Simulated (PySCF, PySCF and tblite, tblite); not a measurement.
# C7H13F3: conformers and averaged spectra

Which conformers does C7H13F3 (`CCCCCCC(F)(F)F`) populate, and what do their averaged NMR parameters look like?

Programs: PySCF 2.14.0 with density-fitted response routines of our own, and tblite 0.8.0. All values are computed, except where a source is named. Atoms count from 0 throughout.

## (1) The molecule as given

23 atoms, charge 0, multiplicity 1; geometry from: MMFF94s geometry.

Bonds of the start (Å): C0–C1 1.51, C0–H10 1.10, C0–H11 1.10, C0–H12 1.10, C1–C2 1.54, C1–H13 1.10, C1–H14 1.10, C2–C3 1.52, C2–H15 1.10, C2–H16 1.10, C3–C4 1.53, C3–H17 1.08, C3–H18 1.11, C4–C5 1.52, C4–H19 1.10, C4–H20 1.09, C5–C6 1.52, C5–H21 1.10, C5–H22 1.11, C6–F7 1.35, C6–F8 1.35, C6–F9 1.35.

## (2) GFN2-xTB relaxation, conformer 1

Job settings and geometry (Å):

```
{"job": {"xc": "GFN2-xTB", "basis": "xTB", "kind": "relax"}, "charge": 0, "multiplicity": 1}
C     -3.792700    -0.162100     0.027800
C     -2.525000     0.549400     0.436500
C     -1.273700    -0.255200     0.035900
C      0.002800     0.467600     0.445800
C      1.240800    -0.338600     0.047800
C      2.522200     0.374100     0.459600
C      3.761400    -0.400400     0.054700
F      3.787300    -1.620800     0.635600
F      3.827700    -0.571200    -1.278700
F      4.875400     0.247700     0.448200
H     -3.845100    -0.289600    -1.059300
H     -4.677000     0.424300     0.336000
H     -3.881100    -1.145500     0.505000
H     -2.521500     0.685800     1.530600
H     -2.495300     1.549600    -0.008700
H     -1.320800    -1.247200     0.501200
H     -1.283400    -0.390800    -1.051800
H      0.037400     1.451200    -0.002200
H      0.004400     0.605500     1.547900
H      1.244700    -0.477700    -1.040900
H      1.202600    -1.327100     0.501000
H      2.565300     1.373300     0.007400
H      2.538800     0.524600     1.561700
```

Launch:

```bash
$ OMP_NUM_THREADS=1 python ens_run.py task.json out
```

The driver reads the study from task.json and runs its stages one after another.

Log:

```text
step      E/eV     max force
  0    -975.35118    0.877
  1    -975.39329    0.356
  2    -975.40264    0.189
  3    -975.40709    0.090
  4    -975.40780    0.056
  5    -975.40833    0.042
  6    -975.40857    0.037
  7    -975.40857    0.037
  8    -975.40867    0.023
  9    -975.40881    0.023
 10    -975.40889    0.024
 11    -975.40898    0.023
 12    -975.40907    0.018
 13    -975.40914    0.017
 14    -975.40919    0.014
 15    -975.40922    0.012
 16    -975.40925    0.010
 17    -975.40927    0.011
 18    -975.40929    0.009
 19    -975.40931    0.006
 20    -975.40931    0.006
 21    -975.40932    0.005
 22    -975.40933    0.005
 23    -975.40933    0.007
 24    -975.40934    0.006
 25    -975.40935    0.006
 26    -975.40935    0.005
 27    -975.40936    0.004
```

It took 0.24 s on 1 thread of Arm Neoverse V1, shared host.

The energy fell by 0.058 eV, and the atoms moved 0.02 Å (root mean square).

GFN2-xTB relaxation, conformer 2:

Job settings and geometry (Å):

```
{"job": {"xc": "GFN2-xTB", "basis": "xTB", "kind": "relax"}, "charge": 0, "multiplicity": 1}
C      3.174600     1.563100    -0.238400
C      2.464400     0.223000    -0.350300
C      0.956900     0.368600    -0.329600
C      0.252700    -0.980300    -0.441800
C     -1.271700    -0.888700    -0.537300
C     -1.940900    -0.324600     0.709200
C     -3.445400    -0.343200     0.601000
F     -3.904300    -1.599200     0.452100
F     -4.002800     0.158100     1.725300
F     -3.880200     0.390600    -0.436000
H      4.249300     1.430800    -0.247100
H      2.889700     2.075500     0.692100
H      2.891800     2.213500    -1.069200
H      2.787900    -0.414900     0.495000
H      2.785800    -0.272600    -1.260400
H      0.641900     0.883400     0.600400
H      0.639900     1.009300    -1.169700
H      0.624800    -1.520400    -1.320500
H      0.518200    -1.601200     0.440200
H     -1.659500    -1.890500    -0.733600
H     -1.538400    -0.264800    -1.408600
H     -1.631200    -0.905400     1.588600
H     -1.608000     0.716700     0.893800
```

Log:

```text
step      E/eV     max force
  0    -975.33178    1.017
  1    -975.37733    0.397
  2    -975.38707    0.192
  3    -975.39211    0.083
  4    -975.39274    0.054
  5    -975.39335    0.042
  6    -975.39369    0.039
  7    -975.39369    0.039
  8    -975.39383    0.023
  9    -975.39392    0.018
 10    -975.39399    0.016
 11    -975.39404    0.013
 12    -975.39408    0.014
 13    -975.39411    0.014
 14    -975.39412    0.009
 15    -975.39414    0.010
 16    -975.39415    0.010
 17    -975.39416    0.012
 18    -975.39418    0.012
 19    -975.39420    0.008
 20    -975.39421    0.008
 21    -975.39422    0.007
 22    -975.39423    0.009
 23    -975.39424    0.009
 24    -975.39426    0.010
 25    -975.39427    0.008
 26    -975.39428    0.006
 27    -975.39429    0.007
 28    -975.39430    0.006
 29    -975.39430    0.006
 30    -975.39431    0.006
 31    -975.39432    0.006
 32    -975.39432    0.005
 33    -975.39433    0.004
 34    -975.39433    0.003
```

Run time: 0.26 s. Hardware: 1 thread of Arm Neoverse V1, shared host.

The energy fell by 0.063 eV, and the atoms moved 0.02 Å (root mean square).

## (3) GFN2-xTB relaxation, conformer 3

Job settings and geometry (Å):

```
{"job": {"xc": "GFN2-xTB", "basis": "xTB", "kind": "relax"}, "charge": 0, "multiplicity": 1}
C     -3.188100     0.769300    -0.242200
C     -2.677500    -0.630900    -0.011900
C     -1.300000    -0.673900     0.694900
C     -0.181700    -0.074800    -0.167300
C      1.173300    -0.239900     0.542500
C      2.297800     0.350800    -0.313700
C      3.650000     0.206700     0.359900
F      4.631800     0.737600    -0.402000
F      3.680900     0.836300     1.555000
F      3.949200    -1.095400     0.580500
H     -2.578200     1.313700    -0.960600
H     -3.233200     1.340200     0.693500
H     -4.217200     0.731700    -0.638500
H     -2.615600    -1.172800    -0.959200
H     -3.397500    -1.164700     0.626200
H     -1.372100    -0.134800     1.659800
H     -1.071500    -1.711800     0.931500
H     -0.155500    -0.590800    -1.132900
H     -0.367700     0.984300    -0.340300
H      1.376400    -1.299200     0.727700
H      1.142600     0.267800     1.515400
H      2.332800    -0.144500    -1.285300
H      2.116200     1.422100    -0.484600
```

Log:

```text
step      E/eV     max force
  0    -975.33428    0.844
  1    -975.36950    0.334
  2    -975.37983    0.159
  3    -975.38386    0.081
  4    -975.38474    0.059
  5    -975.38527    0.041
  6    -975.38560    0.039
  7    -975.38560    0.039
  8    -975.38573    0.029
  9    -975.38587    0.025
 10    -975.38596    0.025
 11    -975.38606    0.023
 12    -975.38616    0.019
 13    -975.38625    0.020
 14    -975.38632    0.019
 15    -975.38637    0.017
 16    -975.38641    0.014
 17    -975.38646    0.015
 18    -975.38650    0.015
 19    -975.38653    0.011
 20    -975.38655    0.008
 21    -975.38657    0.009
 22    -975.38658    0.009
 23    -975.38659    0.009
 24    -975.38661    0.010
 25    -975.38663    0.009
 26    -975.38664    0.008
 27    -975.38665    0.008
 28    -975.38666    0.006
 29    -975.38667    0.007
 30    -975.38668    0.007
 31    -975.38669    0.006
 32    -975.38670    0.005
 33    -975.38670    0.005
 34    -975.38671    0.005
 35    -975.38671    0.005
 36    -975.38672    0.005
 37    -975.38672    0.005
 38    -975.38673    0.006
 39    -975.38673    0.006
 40    -975.38674    0.006
 41    -975.38674    0.007
 42    -975.38675    0.006
 43    -975.38676    0.006
 44    -975.38676    0.007
 45    -975.38677    0.007
 46    -975.38679    0.008
 47    -975.38680    0.008
 48    -975.38681    0.008
 49    -975.38682    0.006
 50    -975.38682    0.004
 51    -975.38683    0.004
```

Wall time 0.37 s (1 thread of Arm Neoverse V1, shared host).

Gain 0.053 eV; displacement 0.02 Å root mean square.

GFN2-xTB relaxation, conformer 4:

Job settings and geometry (Å):

```
{"job": {"xc": "GFN2-xTB", "basis": "xTB", "kind": "relax"}, "charge": 0, "multiplicity": 1}
C     -3.235400     0.234600    -1.079000
C     -2.477500    -0.601900    -0.084800
C     -0.957600    -0.664100    -0.344300
C     -0.269000     0.695400    -0.161300
C      1.236500     0.636300    -0.425400
C      2.013300    -0.204300     0.575000
C      3.511700    -0.126100     0.331000
F      3.972600     1.141100     0.451600
F      4.180700    -0.888800     1.237200
F      3.828000    -0.582500    -0.891500
H     -3.053700    -0.096800    -2.104500
H     -2.983400     1.292800    -0.999300
H     -4.324500     0.153000    -0.881600
H     -2.862600    -1.630000    -0.110600
H     -2.659000    -0.220400     0.939700
H     -0.536200    -1.399300     0.346600
H     -0.789600    -1.022600    -1.363300
H     -0.707600     1.422700    -0.831700
H     -0.441300     1.054800     0.873200
H      1.625600     1.667600    -0.406900
H      1.407000     0.263700    -1.442500
H      1.802300     0.146000     1.596000
H      1.714700    -1.244200     0.531800
```

Log:

```text
step      E/eV     max force
  0    -975.29983    0.993
  1    -975.34903    0.375
  2    -975.35913    0.196
  3    -975.36442    0.082
  4    -975.36508    0.048
  5    -975.36556    0.041
  6    -975.36589    0.045
  7    -975.36614    0.033
  8    -975.36614    0.033
  9    -975.36623    0.021
 10    -975.36634    0.017
 11    -975.36640    0.023
 12    -975.36649    0.026
 13    -975.36658    0.030
 14    -975.36670    0.024
 15    -975.36682    0.024
 16    -975.36691    0.019
 17    -975.36697    0.019
 18    -975.36703    0.017
 19    -975.36708    0.018
 20    -975.36713    0.019
 21    -975.36719    0.016
 22    -975.36723    0.016
 23    -975.36725    0.014
 24    -975.36727    0.009
 25    -975.36729    0.010
 26    -975.36730    0.011
 27    -975.36732    0.010
 28    -975.36733    0.012
 29    -975.36735    0.010
 30    -975.36737    0.009
 31    -975.36738    0.008
 32    -975.36739    0.009
 33    -975.36741    0.010
 34    -975.36743    0.009
 35    -975.36745    0.010
 36    -975.36747    0.011
 37    -975.36749    0.010
 38    -975.36751    0.011
 39    -975.36753    0.010
 40    -975.36755    0.009
 41    -975.36757    0.009
 42    -975.36758    0.008
 43    -975.36760    0.007
 44    -975.36761    0.007
 45    -975.36762    0.006
 46    -975.36762    0.006
 47    -975.36763    0.005
 48    -975.36763    0.005
 49    -975.36764    0.005
 50    -975.36764    0.005
 51    -975.36765    0.005
 52    -975.36765    0.004
 53    -975.36765    0.005
 54    -975.36766    0.005
 55    -975.36766    0.006
 56    -975.36767    0.007
 57    -975.36767    0.006
 58    -975.36768    0.006
 59    -975.36769    0.005
 60    -975.36769    0.004
```

Run time: 0.45 s. Hardware: 1 thread of Arm Neoverse V1, shared host.

Gain 0.068 eV; displacement 0.03 Å root mean square.

## (4) GFN2-xTB relaxation, conformer 5

Job settings and geometry (Å):

```
{"job": {"xc": "GFN2-xTB", "basis": "xTB", "kind": "relax"}, "charge": 0, "multiplicity": 1}
C      3.093900    -0.741200     0.256600
C      2.524900     0.458400    -0.515900
C      1.020600     0.400000    -0.691800
C      0.235900     0.503800     0.613600
C     -1.274700     0.663400     0.433400
C     -1.944600    -0.547900    -0.228800
C     -3.442600    -0.384600    -0.306100
F     -3.981700    -0.252300     0.930000
F     -3.781600     0.693200    -1.028500
F     -4.009400    -1.469800    -0.882600
H      2.731400    -0.751600     1.291900
H      4.175200    -0.697100     0.280600
H      2.788700    -1.678900    -0.207800
H      3.006100     0.484200    -1.498100
H      2.808500     1.388600     0.010100
H      0.716500     1.239600    -1.331800
H      0.748400    -0.515500    -1.221500
H      0.420100    -0.400500     1.232600
H      0.604100     1.359500     1.201000
H     -1.462700     1.564500    -0.167200
H     -1.730600     0.845500     1.413800
H     -1.553600    -0.689900    -1.238800
H     -1.697700    -1.444500     0.357900
```

Log:

```text
step      E/eV     max force
  0    -975.31384    0.862
  1    -975.35500    0.394
  2    -975.36727    0.218
  3    -975.37188    0.108
  4    -975.37267    0.060
  5    -975.37324    0.046
  6    -975.37365    0.050
  7    -975.37398    0.035
  8    -975.37398    0.035
  9    -975.37408    0.023
 10    -975.37419    0.019
 11    -975.37423    0.021
 12    -975.37432    0.019
 13    -975.37440    0.021
 14    -975.37450    0.021
 15    -975.37458    0.020
 16    -975.37465    0.018
 17    -975.37469    0.015
 18    -975.37474    0.015
 19    -975.37479    0.018
 20    -975.37485    0.018
 21    -975.37489    0.014
 22    -975.37492    0.010
 23    -975.37493    0.008
 24    -975.37495    0.009
 25    -975.37496    0.007
 26    -975.37497    0.006
 27    -975.37498    0.007
 28    -975.37499    0.009
 29    -975.37500    0.008
 30    -975.37501    0.007
 31    -975.37502    0.006
 32    -975.37503    0.006
 33    -975.37503    0.005
 34    -975.37504    0.008
 35    -975.37505    0.010
 36    -975.37507    0.009
 37    -975.37508    0.007
 38    -975.37509    0.008
 39    -975.37511    0.010
 40    -975.37513    0.010
 41    -975.37514    0.008
 42    -975.37516    0.008
 43    -975.37517    0.009
 44    -975.37519    0.012
 45    -975.37520    0.008
 46    -975.37520    0.005
 47    -975.37521    0.006
 48    -975.37522    0.007
 49    -975.37522    0.007
 50    -975.37523    0.005
 51    -975.37523    0.005
 52    -975.37523    0.005
 53    -975.37524    0.005
 54    -975.37524    0.004
```

Run time: 0.41 s. Hardware: 1 thread of Arm Neoverse V1, shared host.

Gain 0.061 eV; displacement 0.03 Å root mean square.

**GFN2-xTB relaxation, conformer 6**

Job settings and geometry (Å):

```
{"job": {"xc": "GFN2-xTB", "basis": "xTB", "kind": "relax"}, "charge": 0, "multiplicity": 1}
C     -3.118900    -0.088900     0.637100
C     -1.835800    -0.512500    -0.040400
C     -1.118500     0.662200    -0.693600
C      0.123000     0.274100    -1.493300
C      1.230300    -0.419400    -0.670200
C      1.767900     0.442600     0.461300
C      2.940500    -0.218400     1.159400
F      3.401000     0.561700     2.173900
F      2.587500    -1.413400     1.695000
F      3.962800    -0.435700     0.318200
H     -2.941900     0.664500     1.408700
H     -3.617000    -0.948200     1.113100
H     -3.829300     0.339000    -0.082400
H     -2.046500    -1.289700    -0.779800
H     -1.184500    -0.960500     0.728300
H     -1.827100     1.151900    -1.380300
H     -0.872500     1.423700     0.059600
H     -0.172900    -0.408300    -2.302400
H      0.534900     1.169600    -1.952700
H      2.056300    -0.655900    -1.360300
H      0.869300    -1.369400    -0.280400
H      2.093900     1.418400     0.076200
H      0.992700     0.639600     1.215000
```

Log:

```text
step      E/eV     max force
  0    -975.32650    0.815
  1    -975.36231    0.338
  2    -975.37080    0.208
  3    -975.37484    0.071
  4    -975.37556    0.054
  5    -975.37612    0.040
  6    -975.37647    0.042
  7    -975.37673    0.032
  8    -975.37673    0.032
  9    -975.37682    0.023
 10    -975.37694    0.019
 11    -975.37699    0.017
 12    -975.37710    0.023
 13    -975.37719    0.023
 14    -975.37730    0.026
 15    -975.37739    0.023
 16    -975.37746    0.017
 17    -975.37751    0.014
 18    -975.37754    0.011
 19    -975.37756    0.012
 20    -975.37759    0.012
 21    -975.37762    0.012
 22    -975.37764    0.010
 23    -975.37765    0.008
 24    -975.37766    0.006
 25    -975.37767    0.005
 26    -975.37767    0.004
 27    -975.37767    0.005
 28    -975.37768    0.005
 29    -975.37768    0.005
 30    -975.37768    0.004
```

Run time: 0.24 s. Hardware: 1 thread of Arm Neoverse V1, shared host.

Gain 0.051 eV; displacement 0.02 Å root mean square.

## (5) GFN2-xTB relaxation, conformer 7

Job settings and geometry (Å):

```
{"job": {"xc": "GFN2-xTB", "basis": "xTB", "kind": "relax"}, "charge": 0, "multiplicity": 1}
C     -2.745300     0.727500    -0.106500
C     -2.144700    -0.514300    -0.727400
C     -1.322800    -1.358400     0.281300
C     -0.149700    -0.634200     0.931500
C      0.902000    -0.154500    -0.050200
C      2.107600     0.444500     0.660000
C      3.161800     0.941300    -0.314600
F      3.627200    -0.060000    -1.084200
F      2.673900     1.898200    -1.117200
F      4.212100     1.458200     0.357600
H     -1.988400     1.445300     0.196700
H     -3.365900     0.478000     0.771200
H     -3.404800     1.229200    -0.826300
H     -1.513700    -0.239900    -1.577600
H     -2.951200    -1.136200    -1.113300
H     -2.007600    -1.711300     1.079600
H     -0.961900    -2.245900    -0.236200
H     -0.508700     0.193600     1.545000
H      0.320200    -1.341700     1.645500
H      0.474000     0.607100    -0.712500
H      1.223600    -0.982300    -0.684700
H      1.789900     1.282200     1.297900
H      2.567500    -0.299300     1.334200
```

Log:

```text
step      E/eV     max force
  0    -975.30709    0.830
  1    -975.34868    0.373
  2    -975.35782    0.180
  3    -975.36275    0.090
  4    -975.36378    0.067
  5    -975.36447    0.053
  6    -975.36497    0.048
  7    -975.36533    0.040
  8    -975.36533    0.040
  9    -975.36544    0.023
 10    -975.36554    0.019
 11    -975.36559    0.019
 12    -975.36568    0.022
 13    -975.36576    0.022
 14    -975.36587    0.023
 15    -975.36597    0.022
 16    -975.36607    0.023
 17    -975.36615    0.022
 18    -975.36622    0.021
 19    -975.36630    0.017
 20    -975.36638    0.022
 21    -975.36646    0.023
 22    -975.36652    0.016
 23    -975.36657    0.014
 24    -975.36660    0.015
 25    -975.36663    0.012
 26    -975.36666    0.012
 27    -975.36668    0.012
 28    -975.36671    0.013
 29    -975.36673    0.011
 30    -975.36675    0.009
 31    -975.36676    0.010
 32    -975.36677    0.009
 33    -975.36679    0.010
 34    -975.36680    0.009
 35    -975.36681    0.009
 36    -975.36683    0.010
 37    -975.36685    0.009
 38    -975.36686    0.009
 39    -975.36688    0.009
 40    -975.36689    0.009
 41    -975.36690    0.008
 42    -975.36691    0.007
 43    -975.36693    0.007
 44    -975.36693    0.006
 45    -975.36694    0.005
 46    -975.36695    0.005
 47    -975.36695    0.004
 48    -975.36696    0.004
```

Wall time 0.36 s (1 thread of Arm Neoverse V1, shared host).

Relaxing gained 0.060 eV and moved the atoms by 0.03 Å on average (rms).

GFN2-xTB relaxation, conformer 8:

Job settings and geometry (Å):

```
{"job": {"xc": "GFN2-xTB", "basis": "xTB", "kind": "relax"}, "charge": 0, "multiplicity": 1}
C     -2.966200     0.966200    -0.072400
C     -2.453600    -0.237200    -0.836500
C     -1.261100    -0.933100    -0.130700
C     -0.014200    -0.049800    -0.074100
C      1.162500    -0.834900     0.537700
C      2.403900     0.021400     0.774100
C      3.058400     0.565100    -0.484300
F      3.356400    -0.424600    -1.344200
F      2.274900     1.452100    -1.111500
F      4.211100     1.190600    -0.170700
H     -2.240800     1.775200    -0.046900
H     -3.242400     0.703100     0.959400
H     -3.878100     1.358000    -0.552900
H     -2.158000     0.056900    -1.844300
H     -3.266500    -0.960100    -0.927300
H     -1.568700    -1.232300     0.889800
H     -1.037400    -1.846100    -0.681900
H      0.235500     0.279200    -1.075400
H     -0.206600     0.834000     0.552100
H      1.424800    -1.673600    -0.118100
H      0.852300    -1.259000     1.495000
H      2.156800     0.859400     1.442700
H      3.152100    -0.583800     1.321200
```

Log:

```text
step      E/eV     max force
  0    -975.29103    0.914
  1    -975.33443    0.415
  2    -975.34671    0.198
  3    -975.35172    0.120
  4    -975.35282    0.072
  5    -975.35352    0.055
  6    -975.35410    0.061
  7    -975.35450    0.065
  8    -975.35481    0.050
  9    -975.35511    0.041
 10    -975.35542    0.037
 11    -975.35542    0.037
 12    -975.35558    0.028
 13    -975.35578    0.034
 14    -975.35594    0.037
 15    -975.35615    0.031
 16    -975.35636    0.030
 17    -975.35662    0.034
 18    -975.35693    0.043
 19    -975.35731    0.050
 20    -975.35776    0.051
 21    -975.35827    0.047
 22    -975.35874    0.042
 23    -975.35905    0.030
 24    -975.35921    0.020
 25    -975.35931    0.018
 26    -975.35939    0.017
 27    -975.35945    0.013
 28    -975.35948    0.010
 29    -975.35950    0.011
 30    -975.35953    0.012
 31    -975.35955    0.012
 32    -975.35957    0.010
 33    -975.35960    0.010
 34    -975.35962    0.010
 35    -975.35964    0.011
 36    -975.35967    0.012
 37    -975.35970    0.011
 38    -975.35972    0.012
 39    -975.35975    0.011
 40    -975.35977    0.007
 41    -975.35978    0.007
 42    -975.35979    0.006
 43    -975.35981    0.008
 44    -975.35982    0.009
 45    -975.35984    0.010
 46    -975.35986    0.010
 47    -975.35988    0.012
 48    -975.35989    0.011
 49    -975.35991    0.008
 50    -975.35992    0.010
 51    -975.35993    0.008
 52    -975.35995    0.010
 53    -975.35997    0.010
 54    -975.35998    0.011
 55    -975.36000    0.012
 56    -975.36002    0.010
 57    -975.36003    0.008
 58    -975.36004    0.008
 59    -975.36005    0.008
 60    -975.36007    0.009
 61    -975.36008    0.009
 62    -975.36009    0.007
 63    -975.36010    0.007
 64    -975.36011    0.006
 65    -975.36012    0.007
 66    -975.36013    0.006
 67    -975.36014    0.005
 68    -975.36015    0.007
 69    -975.36016    0.008
 70    -975.36017    0.009
 71    -975.36019    0.009
 72    -975.36020    0.009
 73    -975.36021    0.007
 74    -975.36023    0.006
 75    -975.36024    0.007
 76    -975.36025    0.009
 77    -975.36027    0.011
 78    -975.36029    0.009
 79    -975.36030    0.009
 80    -975.36032    0.008
 81    -975.36033    0.006
 82    -975.36033    0.007
 83    -975.36034    0.005
 84    -975.36034    0.004
 85    -975.36035    0.003
```

Wall time 0.64 s (1 thread of Arm Neoverse V1, shared host).

Relaxing gained 0.069 eV and moved the atoms by 0.06 Å on average (rms).

[end of part 1 of 4]
